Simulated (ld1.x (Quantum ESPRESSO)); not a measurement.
**Ytterbium: generating and testing a TM potential**

Task: generate the file, and judge it by its errors in other configurations, its logarithmic derivatives, its ghosts and its cutoff.

Method: ld1.x (Quantum ESPRESSO) 7.5, PBE, scalar-relativistic.

### Step 1. Starting point

The settings as typed:

- element: ytterbium (Yb, Z = 70)
- type: norm-conserving Troullier–Martins (Kleinman–Bylander form)
- frozen core: [Xe]
- valence charge: 16
- reference configuration: 4f13 5d1 6s2 6p0
- partial waves: 6s (bound): rc 2.65 bohr; 6p (bound, empty): rc 4.00 bohr; 5d (bound): rc 1.85 bohr; 4f (bound): rc 1.25 bohr
- local potential: all-electron potential smoothed inside 0.95 bohr (lloc = -1)
- core correction: a·sin(br)/r model core inside 1.15 bohr

The outer shells as boxes (Hund's rule for the drawing; the calculation is spin-unpolarised):

```
[Xe] core
4f [↑↓][↑↓][↑↓][↑↓][↑↓][↑↓][↑ ]
5d [↑ ][  ][  ][  ][  ]
6s [↑↓]
6p [  ][  ][  ]
```

An earlier all-electron run gives the scale for the radii.

All-electron outer shells of the reference configuration (PBE, scalar-relativistic, ld1.x):

```
shell  level (eV)  outermost node (bohr)  outermost maximum (bohr)
   5s      -59.34                   0.58                      1.07
   5p      -31.02                   0.62                      1.22
   4f       -9.61                      –                      0.48
   6s       -4.57                   1.44                      3.12
   5d       -1.86                   0.70                      1.85
   6p       -1.34                   1.76                      4.32
```

### Step 2. Generating the potential

The input, Yb.in:

```
 &input
   title='Yb', zed=70., rel=1, dft='PBE', iswitch=3,
   config='[Xe] 4f13 5d1 6s2 6p0',
   nld=4, rlderiv=4.35, eminld=-3.0, emaxld=5.0, deld=0.02
 /
 &inputp
   pseudotype=2, tm=.true., lloc=-1, rcloc=0.95,
   nlcc=.true., rcore=1.15,
   file_pseudopw='Yb.UPF', file_wfcaegen='ae.wfc', file_wfcncgen='nc.wfc', file_beta='beta', file_chi='chi'
 /
4
6S  1  0   2.00   0.00  2.65  2.65  0.0
6P  2  1   0.00   0.00  4.00  4.00  0.0
5D  3  2   1.00   0.00  1.85  1.85  0.0
4F  4  3  13.00   0.00  1.25  1.25  0.0
 &test
   configts(1)='4f13 5d1 6s2 6p0'
 /
```

Launch:

```bash
$ ld1.x < Yb.in > Yb.out
```

Output in Yb.out (without the banner and most projector matrices):

```text
     Program LD1 v.7.5
     --------------------------- All-electron run ----------------------------

     Yb
     scalar relativistic calculation

     atomic number is 70.00
     dft =PBE   lsd =0 sic =0 latt =0  beta=0.20 tr2=1.0E-14
     Exchange-correlation= PBE
                           (   1   4   3   4   0   0   0)
     mesh =1269 r(mesh) =  99.63413 a.u. xmin = -7.00 dx = 0.01250
     1 Ry =  13.60569312 eV, c = 137.03599908

     n l     nl                  e(Ry)          e(Ha)          e(eV)
     1 0     1S 1( 2.00)     -4501.9898     -2250.9949    -61252.6914
     2 0     2S 1( 2.00)      -763.1952      -381.5976    -10383.7998
     2 1     2P 1( 6.00)      -672.6237      -336.3119     -9151.5122
     3 0     3S 1( 2.00)      -172.4929       -86.2465     -2346.8857
     3 1     3P 1( 6.00)      -145.1964       -72.5982     -1975.4973
     4 0     4S 1( 2.00)       -34.3928       -17.1964      -467.9373
     4 1     4P 1( 6.00)       -25.4259       -12.7129      -345.9365
     3 2     3D 1(10.00)      -111.9848       -55.9924     -1523.6313
     5 0     5S 1( 2.00)        -4.3614        -2.1807       -59.3402
     5 1     5P 1( 6.00)        -2.2800        -1.1400       -31.0206
     4 2     4D 1(10.00)       -13.6277        -6.8139      -185.4145
     4 3     4F 1(13.00)        -0.7065        -0.3532        -9.6122
     5 2     5D 1( 1.00)        -0.1367        -0.0684        -1.8602
     6 0     6S 1( 2.00)        -0.3362        -0.1681        -4.5737
     6 1     6P 1( 0.00)        -0.0985        -0.0492        -1.3399

     final scf error:  5.9E-15 reached in  43 iterations

     Etot =  -28119.247771 Ry,  -14059.623885 Ha, -382581.856019 eV

     Ekin =   30648.239932 Ry,   15324.119966 Ha,  416990.547281 eV
     Encl =  -69189.898667 Ry,  -34594.949334 Ha, -941376.528475 eV
     Eh   =   11007.171217 Ry,    5503.585609 Ha,  149760.193735 eV
     Exc  =    -584.760254 Ry,    -292.380127 Ha,   -7956.068561 eV

     normalization and overlap integrals

     s(1S/1S) =  1.000000  <r> =   0.0197  <r2> =    0.0005  r(max) =   0.0123
     s(2S/2S) =  1.000000  <r> =   0.0833  <r2> =    0.0082  r(max) =   0.0708
     s(2P/2P) =  1.000000  <r> =   0.0741  <r2> =    0.0067  r(max) =   0.0572
     s(3S/3S) =  1.000000  <r> =   0.2167  <r2> =    0.0537  r(max) =   0.1997
     s(3P/3P) =  1.000000  <r> =   0.2162  <r2> =    0.0542  r(max) =   0.1972
     s(4S/4S) =  1.000000  <r> =   0.4875  <r2> =    0.2683  r(max) =   0.4557
     s(4P/4P) =  1.000000  <r> =   0.5176  <r2> =    0.3049  r(max) =   0.4790
     s(3D/3D) =  1.000000  <r> =   0.1961  <r2> =    0.0451  r(max) =   0.1595
     s(5S/5S) =  1.000000  <r> =   1.1919  <r2> =    1.6003  r(max) =   1.0661
     s(5P/5P) =  1.000000  <r> =   1.4158  <r2> =    2.2849  r(max) =   1.2232
     s(4D/4D) =  1.000000  <r> =   0.5585  <r2> =    0.3621  r(max) =   0.4912
     s(4F/4F) =  1.000000  <r> =   0.7408  <r2> =    0.7312  r(max) =   0.4790
     s(5D/5D) =  1.000000  <r> =   2.9074  <r2> =   10.8278  r(max) =   1.8478
     s(6S/6S) =  1.000000  <r> =   3.6914  <r2> =   15.5520  r(max) =   3.1237
     s(6P/6P) =  1.000000  <r> =   5.4270  <r2> =   34.2814  r(max) =   4.3232

     ------------------------ End of All-electron run ------------------------

     --------------------- Generating NC pseudopotential ---------------------

      Generating local potential from pseudized AE potential:
      Matching radius rcloc =   0.9500

      Local pseudo, rcloc= 0.953 Estimated cut-off energy=    27.33 Ry

      Computing core charge for nlcc:

       r > 1.16 : true rho core
       r < 1.16 : rho core = a sin(br)/r    a=   9.85  b=   1.95

      Integrated core pseudo-charge :  10.97

      Wfc   6S  rcut= 2.655  Using Troullier-Martins method

      Wfc   6P  rcut= 3.961  Using Troullier-Martins method

      Wfc   5D  rcut= 1.871  Using Troullier-Martins method

      Wfc   4F  rcut= 1.254  Using Troullier-Martins method

     ------------------- End of pseudopotential generation -------------------

     [... the all-electron block is printed once more ...]


     Computing logarithmic derivative in   4.35043
     Computing logarithmic derivative in   4.35043
     Computing the partial wave expansion
     R is outside the sphere for l=    0 j= 0.00
     R is outside the sphere for l=    1 j= 0.00
     R is outside the sphere for l=    2 j= 0.00
     R is outside the sphere for l=    3 j= 0.00

     ---------------------- Testing the pseudopotential ----------------------

     Yb
     scalar relativistic calculation

     atomic number is 70.00   valence charge is 16.00
     dft =PBE   lsd =0 sic =0 latt =0  beta=0.20 tr2=1.0E-14
     mesh =1269 r(mesh) =  99.63413 xmin = -7.00 dx = 0.01250

     n l     nl             e AE (Ry)        e PS (Ry)    De AE-PS (Ry)
     4 3     4F   1(13.00)       -0.70649       -0.70649        0.00000
     3 2     5D   1( 1.00)       -0.13672       -0.13671       -0.00000
     1 0     6S   1( 2.00)       -0.33616       -0.33616        0.00000
     2 1     6P   1( 0.00)       -0.09848       -0.09848       -0.00000

     eps = 2.7E-16  iter =  6

     Etot =  -28119.247771 Ry,  -14059.623885 Ha, -382581.856019 eV
     Etotps =  -245.581706 Ry,    -122.790853 Ha,   -3341.309332 eV

     Ekin =     481.298455 Ry,     240.649228 Ha,    6548.399082 eV
     Encl =    -750.318901 Ry,    -375.159450 Ha,  -10208.608707 eV
     Ehrt =     227.487978 Ry,     113.743989 Ha,    3095.131613 eV
     Ecxc =     -51.036012 Ry,     -25.518006 Ha,    -694.380314 eV
     (Ecc =     -14.180239 Ry,      -7.090119 Ha,    -192.931979 eV)
     Epseu=    -153.013227 Ry,     -76.506613 Ha,   -2081.851006 eV

     ---------------------- End of pseudopotential test ----------------------
```

Wall time 3 s (1 thread of Neoverse-V1, shared host). This counts the later configuration tests of the new file too.

Partial waves on a coarse radial grid (AE all-electron, PS pseudo):

```
r (bohr)    6s AE   6s PS   4f AE   4f PS
   0.200  -0.0792  0.0168  0.5516  0.1148
   0.400   0.1606  0.0348  1.1393  0.8808
   0.600  -0.0470  0.0552  1.1227  1.3441
   0.800  -0.2351  0.0794  0.9208  1.0478
   1.000  -0.2586  0.1090  0.7182  0.7320
   1.200  -0.1682  0.1458  0.5532  0.5533
   1.400  -0.0287  0.1914  0.4259  0.4259
   1.600   0.1179  0.2467  0.3291  0.3291
   1.800   0.2501  0.3110  0.2557  0.2557
   2.000   0.3593  0.3806  0.2000  0.2000
   2.200   0.4439  0.4483  0.1575  0.1575
   2.400   0.5056  0.5059  0.1250  0.1250
   2.600   0.5474  0.5474  0.0998  0.0998
   2.800   0.5727  0.5727  0.0802  0.0802
   3.000   0.5843  0.5843  0.0648  0.0648
   3.200   0.5849  0.5849  0.0526  0.0526
   3.400   0.5765  0.5765  0.0429  0.0429
   3.600   0.5610  0.5610  0.0351  0.0351
   3.800   0.5403  0.5403  0.0288  0.0288
   4.000   0.5157  0.5157  0.0237  0.0237
   4.200   0.4884  0.4884  0.0195  0.0195
   4.400   0.4596  0.4596  0.0161  0.0161
   4.600   0.4300  0.4300  0.0133  0.0133
   4.800   0.4004  0.4004  0.0110  0.0110
   5.000   0.3713  0.3713  0.0091  0.0091
   5.200   0.3431  0.3431  0.0075  0.0075
```

### Step 3. Configuration tests

The input, Yb.test.in:

```
 &input
   title='Yb', zed=70., rel=1, dft='PBE', iswitch=2,
   config='[Xe] 4f13 5d1 6s2 6p0'
 /
 &test
   file_pseudo='Yb.UPF', nconf=8,
   configts(1)='4f13 5d1 6s2 6p0',
   configts(2)='4f14 5d0 6s2 6p0',
   configts(3)='4f14 5d0 6s1 6p0',
   configts(4)='4f14 5d0 6s0 6p0',
   configts(5)='4f14 5d0 6s1 6p1',
   configts(6)='4f13 5d0 6s0 6p0',
   configts(7)='4f13 5d0 6s2 6p0',
   configts(8)='4f13 5d1 6s1 6p0'
 /
```

Launch:

```bash
$ ld1.x < Yb.test.in > Yb.test.out
```

Yb.test.out, the pseudopotential blocks, each with the warnings that came before it:

```text
     ---------------------- Testing the pseudopotential ----------------------

     Yb
     scalar relativistic calculation

     atomic number is 70.00   valence charge is 16.00
     dft =PBE   lsd =0 sic =0 latt =0  beta=0.20 tr2=1.0E-14
     mesh =1269 r(mesh) =  99.63413 xmin = -7.00 dx = 0.01250

     n l     nl             e AE (Ry)        e PS (Ry)    De AE-PS (Ry)
     4 3     4F   1(13.00)       -0.70649       -0.70649        0.00000
     3 2     5D   1( 1.00)       -0.13672       -0.13671       -0.00000
     1 0     6S   1( 2.00)       -0.33616       -0.33616        0.00000
     2 1     6P   1( 0.00)       -0.09848       -0.09848       -0.00000

     eps = 9.8E-16  iter =  9

     Etot =  -28119.247771 Ry,  -14059.623885 Ha, -382581.856019 eV
     Etotps =  -245.581706 Ry,    -122.790853 Ha,   -3341.309333 eV

     Ekin =     481.298455 Ry,     240.649227 Ha,    6548.399073 eV
     Encl =    -750.318900 Ry,    -375.159450 Ha,  -10208.608700 eV
     Ehrt =     227.487977 Ry,     113.743989 Ha,    3095.131611 eV
     Ecxc =     -51.036012 Ry,     -25.518006 Ha,    -694.380313 eV
     (Ecc =     -14.180239 Ry,      -7.090119 Ha,    -192.931979 eV)
     Epseu=    -153.013226 Ry,     -76.506613 Ha,   -2081.851003 eV

     ---------------------- End of pseudopotential test ----------------------

     BEWARE! Errors in PS-KS equations
     Warning: n=1, l=0 expected 0 nodes, found 1
     Warning: n=2, l=1 expected 0 nodes, found 6
     Warning: n=3, l=2 expected 0 nodes, found 3
     ---------------------- Testing the pseudopotential ----------------------

     Yb
     [...]
     n l     nl             e AE (Ry)        e PS (Ry)    De AE-PS (Ry)
     4 3     4F   1(14.00)       -0.22136       -0.00000       -0.22136  !
     3 2     5D   1( 0.00)       -0.04894       -0.04894        0.00000
     1 0     6S   1( 2.00)       -0.28800       -0.90165        0.61366  !
     2 1     6P   1( 0.00)       -0.08127       -0.08127        0.00000

     eps = 6.8E-15  iter = 68

     Etot =  -28119.618122 Ry,  -14059.809061 Ha, -382586.894904 eV
     Etotps =   -15.983546 Ry,      -7.991773 Ha,    -217.467218 eV
     dEtot_ae =      -0.370351 Ry
     dEtot_ps =     229.598161 Ry,   Delta E=    -229.968512 Ry

     [...]
     ---------------------- End of pseudopotential test ----------------------

     ---------------------- Testing the pseudopotential ----------------------

     Yb
     [...]
     n l     nl             e AE (Ry)        e PS (Ry)    De AE-PS (Ry)
     4 3     4F   1(14.00)       -0.71593       -0.63122       -0.08471  !
     3 2     5D   1( 0.00)       -0.47471       -0.46048       -0.01422  !
     1 0     6S   1( 1.00)       -0.68165       -0.68585        0.00419
     2 1     6P   1( 0.00)       -0.40642       -0.41345        0.00702  !

     eps = 9.1E-15  iter = 15

     Etot =  -28119.138079 Ry,  -14059.569039 Ha, -382580.363581 eV
     Etotps =  -245.426417 Ry,    -122.713208 Ha,   -3339.196509 eV
     dEtot_ae =       0.109692 Ry
     dEtot_ps =       0.155290 Ry,   Delta E=      -0.045597 Ry

     [...]
     ---------------------- End of pseudopotential test ----------------------

     ---------------------- Testing the pseudopotential ----------------------

     Yb
     [...]
     n l     nl             e AE (Ry)        e PS (Ry)    De AE-PS (Ry)
     4 3     4F   1(14.00)       -1.29606       -1.20807       -0.08799  !
     3 2     5D   1( 0.00)       -0.98342       -0.96870       -0.01472  !
     1 0     6S   1( 0.00)       -1.12126       -1.13000        0.00874  !
     2 1     6P   1( 0.00)       -0.76823       -0.94103        0.17281  !

     eps = 5.0E-15  iter = 12

     Etot =  -28118.238053 Ry,  -14059.119027 Ha, -382568.118113 eV
     Etotps =  -244.520705 Ry,    -122.260353 Ha,   -3326.873675 eV
     dEtot_ae =       1.009717 Ry
     dEtot_ps =       1.061001 Ry,   Delta E=      -0.051284 Ry

     [...]
     ---------------------- End of pseudopotential test ----------------------

     ---------------------- Testing the pseudopotential ----------------------

     Yb
     [...]
     n l     nl             e AE (Ry)        e PS (Ry)    De AE-PS (Ry)
     4 3     4F   1(14.00)       -0.33766       -0.25857       -0.07909  !
     3 2     5D   1( 0.00)       -0.12793       -0.11581       -0.01212  !
     1 0     6S   1( 1.00)       -0.35422       -0.35613        0.00191
     2 1     6P   1( 1.00)       -0.13168       -0.13469        0.00301

     eps = 7.9E-15  iter = 17

     Etot =  -28119.403492 Ry,  -14059.701746 Ha, -382583.974716 eV
     Etotps =  -245.697030 Ry,    -122.848515 Ha,   -3342.878392 eV
     dEtot_ae =      -0.155721 Ry
     dEtot_ps =      -0.115324 Ry,   Delta E=      -0.040398 Ry

     [...]
     ---------------------- End of pseudopotential test ----------------------

     ---------------------- Testing the pseudopotential ----------------------

     Yb
     [...]
     n l     nl             e AE (Ry)        e PS (Ry)    De AE-PS (Ry)
     4 3     4F   1(13.00)       -2.64555       -2.69176        0.04621  !
     3 2     5D   1( 0.00)       -1.84198       -1.87175        0.02977  !
     1 0     6S   1( 0.00)       -1.78208       -1.80237        0.02029  !
     2 1     6P   1( 0.00)       -1.32428       -1.32428        0.00000

     eps = 9.0E-15  iter = 11

     Etot =  -28116.284060 Ry,  -14058.142030 Ha, -382541.532677 eV
     Etotps =  -242.600209 Ry,    -121.300105 Ha,   -3300.743999 eV
     dEtot_ae =       2.963711 Ry
     dEtot_ps =       2.981497 Ry,   Delta E=      -0.017786 Ry

     [...]
     ---------------------- End of pseudopotential test ----------------------

     ---------------------- Testing the pseudopotential ----------------------

     Yb
     [...]
     n l     nl             e AE (Ry)        e PS (Ry)    De AE-PS (Ry)
     4 3     4F   1(13.00)       -1.35653       -1.38794        0.03141  !
     3 2     5D   1( 0.00)       -0.68391       -0.69321        0.00930  !
     1 0     6S   1( 2.00)       -0.80325       -0.80450        0.00125
     2 1     6P   1( 0.00)       -0.48045       -0.48045        0.00000

     eps = 3.6E-15  iter =  9

     Etot =  -28118.852446 Ry,  -14059.426223 Ha, -382576.477352 eV
     Etotps =  -245.183025 Ry,    -122.591512 Ha,   -3335.884991 eV
     dEtot_ae =       0.395325 Ry
     dEtot_ps =       0.398682 Ry,   Delta E=      -0.003357 Ry

     [...]
     ---------------------- End of pseudopotential test ----------------------

     ---------------------- Testing the pseudopotential ----------------------

     Yb
     [...]
     n l     nl             e AE (Ry)        e PS (Ry)    De AE-PS (Ry)
     4 3     4F   1(13.00)       -1.19601       -1.18990       -0.00612  !
     3 2     5D   1( 1.00)       -0.58465       -0.58450       -0.00015
     1 0     6S   1( 1.00)       -0.74020       -0.74100        0.00079
     2 1     6P   1( 0.00)       -0.43926       -0.43926        0.00000

     eps = 9.6E-16  iter =  9

     Etot =  -28118.714521 Ry,  -14059.357261 Ha, -382574.600788 eV
     Etotps =  -245.047973 Ry,    -122.523987 Ha,   -3334.047527 eV
     dEtot_ae =       0.533250 Ry
     dEtot_ps =       0.533733 Ry,   Delta E=      -0.000483 Ry

     [...]
     ---------------------- End of pseudopotential test ----------------------
```

1 test gave no usable energy difference (4f14 5d0 6s2 6p0).

The tests as a table, with energies relative to 4f13 5d1 6s2 6p0.

```tsv
valence configuration	charge	ΔE all-electron (eV)	error AE − PS (meV)
4f14 5d0 6s1 6p0	+1	1.492	-620
4f14 5d0 6s0 6p0	+2	13.738	-698
4f14 5d0 6s1 6p1	0	-2.119	-550
4f13 5d0 6s0 6p0	+3	40.323	-242
4f13 5d0 6s2 6p0	+1	5.379	-46
4f13 5d1 6s1 6p0	+1	7.255	-6.6
```

### Step 4. Scattering by logarithmic derivatives

Taken from the files of the generation run. The phase is arctan(r·u′/u) with u = r·R, unwrapped, with energies in Ry. A pole is an energy at which the radial function vanishes at the test radius. The pseudo phase is shifted by a multiple of π to meet the all-electron one at the reference energy. Levels narrower than the energy grid can be missing from the poles. The last column is the largest difference on the grid between −1 and +1 Ry.

| channel | radius (bohr) | reference (Ry) | poles AE | poles PS | window around the reference with phases within 0.05 rad (Ry) | largest difference near zero (rad) |
| --- | --- | --- | --- | --- | --- | --- |
| s | 4.35 | -0.34 | 0.06, 2.92 | 0.06, 2.53 | below 0.9 | 0.035 |
| p | 4.35 | -0.10 | -2.27, 0.70, 3.80 | 0.02, 0.77, 3.91 | -2.3 to 0.0 | 3.119 |
| d | 4.35 | -0.14 | 0.00, 1.96 | 0.00, 1.94 | below 3.0 | 0.018 |
| f | 4.35 | -0.71 | -0.71, 1.57, 4.04 | -0.71, 1.58, 4.10 | below 2.5 | 0.004 |

Phases (rad) along the scan:

```
E (Ry)    p AE     p PS    s AE    s PS
 -3.00   1.431   -1.711   1.427   1.427
 -2.52   1.415   -1.725   1.411   1.411
 -2.04  -1.742   -1.745   1.388   1.388
 -1.56  -1.774   -1.776   1.350   1.350
 -1.08  -1.829   -1.832   1.267   1.266
 -0.60  -1.968   -1.973   0.838   0.836
 -0.12  -3.000   -3.001  -1.439  -1.440
  0.36  -4.553   -7.667  -1.690  -1.695
  0.84  -4.753   -7.872  -1.907  -1.942
  1.32  -4.887   -7.989  -3.255  -3.748
  1.80  -5.229   -8.203  -4.454  -4.534
  2.28  -7.274   -9.901  -4.622  -4.671
  2.76  -7.690  -10.779  -4.695  -4.748
  3.24  -7.792  -10.915  -4.746  -4.838
  3.72  -7.847  -10.977  -4.800  -5.141
  4.20  -7.890  -11.023  -4.888  -7.461
  4.68  -7.938  -11.072  -5.203  -7.738
```

### Step 5. Cutoff and ghost test in a Bessel basis

A separate test, outside the generator: the pseudo-atom's Hamiltonian at the reference potential is diagonalised in spherical Bessel functions j_l(qr) that vanish at 20 bohr, with q² up to the cutoff.

All-electron valence levels (Ry): 6s -0.3362, 6p -0.0985, 5d -0.1367, 4f -0.7065. The lowest levels of each channel (Ry) by cutoff; the last column sums, over occupied levels, occupation times the distance from the level at 400 Ry. A positive value at high cutoff is not a bound level.

```
cutoff (Ry)      s #1     s #2     s #3      p #1     p #2     d #1     f #1  Σ f·Δε (mRy)
          8  -11.6992  -0.3340  -0.0040   -1.6555  -0.0984  -0.0605   0.0972       10526.2
         15  -19.7360  -0.3360  -0.0041   -6.3678  -0.0984  -0.1228   0.0972       10459.8
         25  -25.8480  -0.3361  -0.0050  -10.7309  -0.0984  -0.1364   0.0972       10446.0
         40  -30.4492  -1.8077  -0.3362  -14.4149  -0.0984  -0.1367   0.0972       10445.7
         55  -32.1273  -3.2701  -0.3362  -16.3326  -0.0984  -0.1367   0.0972       10445.6
         90  -33.1335  -4.7321  -0.3362  -17.6967  -0.0984  -0.1367   0.0972       10445.5
        120  -33.2534  -5.0341  -0.3362  -17.9029  -0.0984  -0.1367   0.0971       10444.9
        180  -33.2789  -5.1218  -0.3362  -17.9414  -0.0984  -0.1367  -0.5858        1567.2
        260  -33.2797  -5.1252  -0.3362  -17.9430  -0.0984  -0.1367  -0.7055          11.3
        300  -33.2797  -5.1252  -0.3362  -17.9430  -0.0984  -0.1367  -0.7059           5.7
        400  -33.2797  -5.1252  -0.3362  -17.9430  -0.0984  -0.1367  -0.7064           0.0
```

The sum stays within 10 mRy from 300 Ry and within 1 mRy only somewhere over 300 Ry. The sum leaves out empty levels, which can need more. Ghost test: ghost states, bound below the all-electron valence or empty levels of the same l: s at -452.8 eV, p at -244.1 eV, s at -69.7 eV.

### Step 6. Outcome

```
                                                quantity                                             value
               cutoffs for 10 and 1 mRy, occupied levels                            300 Ry and over 300 Ry
                                            bound ghosts  s at -452.79 eV, p at -244.13 eV, s at -69.73 eV
                            largest test error (AE − PS)  -698 meV, for 4f14 5d0 6s0 6p0 (1 test unsolved)
largest phase difference near zero energy, channels read                                         3.119 rad
```

**Reading.** It has a bound ghost (s, p), a state that the atom doesn't have, and that rules the file out. The worst unpolarised test, 4f14 5d0 6s0 6p0, is off by 698 meV on 13.7 eV; by total energies transferability rates as poor. Of the tests 1 gave no usable energy difference, which is a warning in itself. The potential is very hard: the looser tolerance needs 300 Ry. The tighter tolerance needs over 300 Ry, and converged work needs a cutoff nearer that. The slowest occupied level is 4f: taken alone it needs 260 Ry to come within 1 mRy, against 25 Ry for 5d. Near zero energy the largest phase difference among the channels read is 3.12 rad, in the p channel. A step near π is an extra or missing state, not a misfit of shape. The pseudo curves have a pole with no partner nearby in the atom's: p at 0.02 Ry. At positive energy that is a spurious or a displaced resonance.
